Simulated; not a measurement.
# One shape, several levels: SeF (Selenium monofluoride)

Wanted: a comparison of 5 runs (U-r2SCAN/STO-3G, U-wB97M-V/STO-3G, U-wB97X/STO-3G, UBHLYP/STO-3G, UCAM-B3LYP/STO-3G) of SeF (Selenium monofluoride). 

The calculation is run with an electronic-structure code.

40 further runs of the same task are left out: 12 that didn't finish, 28 set aside as unsound or not needed.

## (1) The structure to begin with

The species is SeF (2 atoms), meant as a doublet with charge 0. As SMILES, `F[Se]`. The Se2–F1 distance was set to 2.172 Å, away from the relaxed value.

Bond lengths: F1–Se2 2.172 Å.

## (2) The energy at U-r2SCAN/STO-3G (run 1)

File run.yaml:

```yaml
basis:
  gaussian:
    orbitals: STO-3G
crystal:
  periodic: [false, false, false]
  atoms:
    - symbol: F
      position_ang: [0.000000, -0.000000, -0.399260]
    - symbol: Se
      position_ang: [-0.000000, 0.000000, 1.772540]
accuracy: high
hamiltonian:
  xc: {name: r2SCAN}
magnetization:
  spin_polarized: true
  initial_magnetization: 1
```

Started as:

```sh
$ dft run run.yaml --threads 1 --pin off --max-ram 3480MiB --events-out events.jsonl --progress --plain --runs-dir runs
```

Standard output:

```text
Warning: RAYON_NUM_THREADS=1 ignored (pool sized by the plan → 1); use --threads N
Functional definition: r2SCAN
  name "r2SCAN"
  parameter k0 = 0.174
  parameter k1 = 0.065
  parameter a1 = 4.9479
  exchange = r2scan_x(k0 = k0, k1 = k1, a1 = a1)
  correlation = r2scan_c
283 factors; integrals over basis functions are off by at most 3.4e-8 eV
mean field evaluation 1: about -67299.0924 eV, gradient 6.1e0 eV
mean field evaluation 2: about -67295.3131 eV, gradient 1.8e1 eV
mean field evaluation 4: about -67299.1895 eV, gradient 5.5e0 eV
mean field evaluation 8: about -67299.1538 eV, gradient 5.6e0 eV
mean field evaluation 16: about -67299.4024 eV, gradient 6.0e-9 eV
mean field evaluation 32: about -67297.6673 eV, gradient 4.5e0 eV
mean field evaluation 64: about -67299.2946 eV, gradient 7.2e-1 eV
mean field -67299.40243791 eV, -2473.2074224199 hartree, gradient 2.0e-8 eV, S^2 0.758370; 11 other end points of the search recorded, 0 dependent functions left out
reference -67299.40243824 eV, -2473.2074224318 hartree; 22, 21 occupied and 1, 2 virtual orbitals, 283 factors
Total energy: -67299.40243824 eV, -2473.2074224318 hartree
```

It took 15 s on 1 thread of Arm Neoverse V1, shared host; peak memory 0.18 GiB.

## (3) The energy at U-wB97M-V/STO-3G (run 2)

File run.yaml:

```yaml
crystal:
  periodic: [false, false, false]
  atoms:
    - {symbol: F, position_ang: [0.000000, -0.000000, -0.399260]}
    - {symbol: Se, position_ang: [-0.000000, 0.000000, 1.772540]}
basis:
  gaussian:
    orbitals: STO-3G
magnetization:
  spin_polarized: true
  initial_magnetization: 1
hamiltonian:
  xc: {name: wB97M-V}
accuracy: high
```

Started as:

```sh
$ dft run run.yaml --threads 1 --pin off --max-ram 3480MiB --events-out events.jsonl --progress --plain --runs-dir runs
```

Standard output, cut to the lines that bear on the results:

```text
Warning: RAYON_NUM_THREADS=1 ignored (pool sized by the plan → 1); use --threads N
Functional definition: wB97M-V
  name "wB97M-V"
[...]
  gx(w, u) = 1 - cx + cx01*u + cx10*w
  gss(w, u) = css00 + css04*u^4 + css10*w + css20*w^2 + css43*w^4*u^3
  gos(w, u) = cos00 + cos10*w + (cos20 + cos21*u)*w^2 + (cos60 + cos61*u)*w^6
[...]
      + integral(e_c_pw_mod_opposite_spin*gos(b97_w_opposite, b97_u_opposite)) + vv10(b, c)
283 factors; integrals over basis functions are off by at most 3.4e-8 eV
92 factors; integrals over basis functions are off by at most 8.7e-10 eV
[...]
mean field -67300.08174313 eV, -2473.2323864263 hartree, gradient 8.8e-10 eV, S^2 0.796215; 5 other end points of the search recorded, 0 dependent functions left out
reference -67300.08174444 eV, -2473.2323864742 hartree; 22, 21 occupied and 1, 2 virtual orbitals, 283 factors
Total energy: -67300.08174444 eV, -2473.2323864742 hartree
```

Run time: 19 s. Hardware: 1 thread of Arm Neoverse V1, shared host; peak memory 0.37 GiB.

Run 3 isn't shown in full; the table further down has it.

## (4) The energy at UBHLYP/STO-3G (run 4)

Changes to run.yaml since step 3:

```diff
@@ -12,3 +12,3 @@
 hamiltonian:
-  xc: {name: wB97M-V}
+  xc: {name: BHLYP}
 accuracy: high
```

Started as:

```sh
$ dft run run.yaml --threads 1 --pin off --max-ram 3480MiB --events-out events.jsonl --progress --plain --runs-dir runs
```

Standard output:

```text
Warning: RAYON_NUM_THREADS=1 ignored (pool sized by the plan → 1); use --threads N
Functional definition: BHLYP
  name "BHLYP"
  parameter a = 0.5
  exchange = (1 - a)*b88_x + a*exact_x
  correlation = lyp_c
283 factors; integrals over basis functions are off by at most 3.4e-8 eV
mean field evaluation 1: about -67298.3540 eV, gradient 9.5e0 eV
mean field evaluation 2: about -67293.0055 eV, gradient 2.7e1 eV
mean field evaluation 4: about -67299.5079 eV, gradient 5.6e-1 eV
mean field evaluation 8: about -67299.5137 eV, gradient 7.2e-2 eV
mean field evaluation 16: about -67299.7969 eV, gradient 1.0e-5 eV
mean field evaluation 32: about -67299.5428 eV, gradient 1.3e-4 eV
mean field -67299.79694664 eV, -2473.2219203481 hartree, gradient 2.4e-8 eV, S^2 1.132913; 4 other end points of the search recorded, 0 dependent functions left out
reference -67299.79695954 eV, -2473.2219208224 hartree; 22, 21 occupied and 1, 2 virtual orbitals, 283 factors
Total energy: -67299.79695954 eV, -2473.2219208224 hartree
```

It took 2.9 s on 1 thread of Arm Neoverse V1, shared host; peak memory 0.11 GiB.

## (5) A single-point energy at UCAM-B3LYP/STO-3G (run 5)

File in.yaml:

```yaml
crystal:
  periodic: [false, false, false]
  atoms:
    - {symbol: F, position_ang: [0.000000, -0.000000, -0.399260]}
    - {symbol: Se, position_ang: [-0.000000, 0.000000, 1.772540]}
basis:
  gaussian: {orbitals: STO-3G}
magnetization: {spin_polarized: true, initial_magnetization: 1}
hamiltonian: {xc: {name: CAM-B3LYP}}
accuracy: high
```

Started as:

```sh
$ dft run in.yaml --threads 1 --pin off --max-ram 3480MiB --events-out events.jsonl --progress --plain --runs-dir runs
```

Standard output, cut to the lines that bear on the results:

```text
Warning: RAYON_NUM_THREADS=1 ignored (pool sized by the plan → 1); use --threads N
Functional definition: CAM-B3LYP
  name "CAM-B3LYP"
[...]
283 factors; integrals over basis functions are off by at most 3.4e-8 eV
97 factors; integrals over basis functions are off by at most 1.1e-9 eV
[...]
mean field -67298.17708080 eV, -2473.1623913765 hartree, gradient 1.8e-8 eV, S^2 0.845305; 4 other end points of the search recorded, 0 dependent functions left out
reference -67298.17708991 eV, -2473.1623917115 hartree; 22, 21 occupied and 1, 2 virtual orbitals, 283 factors
Total energy: -67298.17708991 eV, -2473.1623917115 hartree
```

Wall time 2.5 s (1 thread of Arm Neoverse V1, shared host); peak memory 0.11 GiB.

## (6) The series

```tsv
run	level	energy (Eh)	⟨S²⟩	wall time
1	U-r2SCAN/STO-3G	-2473.207422	0.758	15 s
2	U-wB97M-V/STO-3G	-2473.232386	0.796	19 s
3	U-wB97X/STO-3G	-2473.191318	0.887	8.7 s
4	UBHLYP/STO-3G	-2473.221921	1.133	2.9 s
5	UCAM-B3LYP/STO-3G	-2473.162392	0.845	2.5 s
```

## (7) Results

```
           quantity           value
run 5: total energy  -2473.16239 Eh
        run 5: ⟨S²⟩           0.845
```

What this shows: Totals of different functionals can't be ranked against each other. In runs 1, 2, 3, 4, 5 the basis is minimal, so the values are rough. Spin contamination of the reference: run 4 ⟨S²⟩ = 1.13, run 3 ⟨S²⟩ = 0.89. All runs together took 48 s, the longest 19 s.
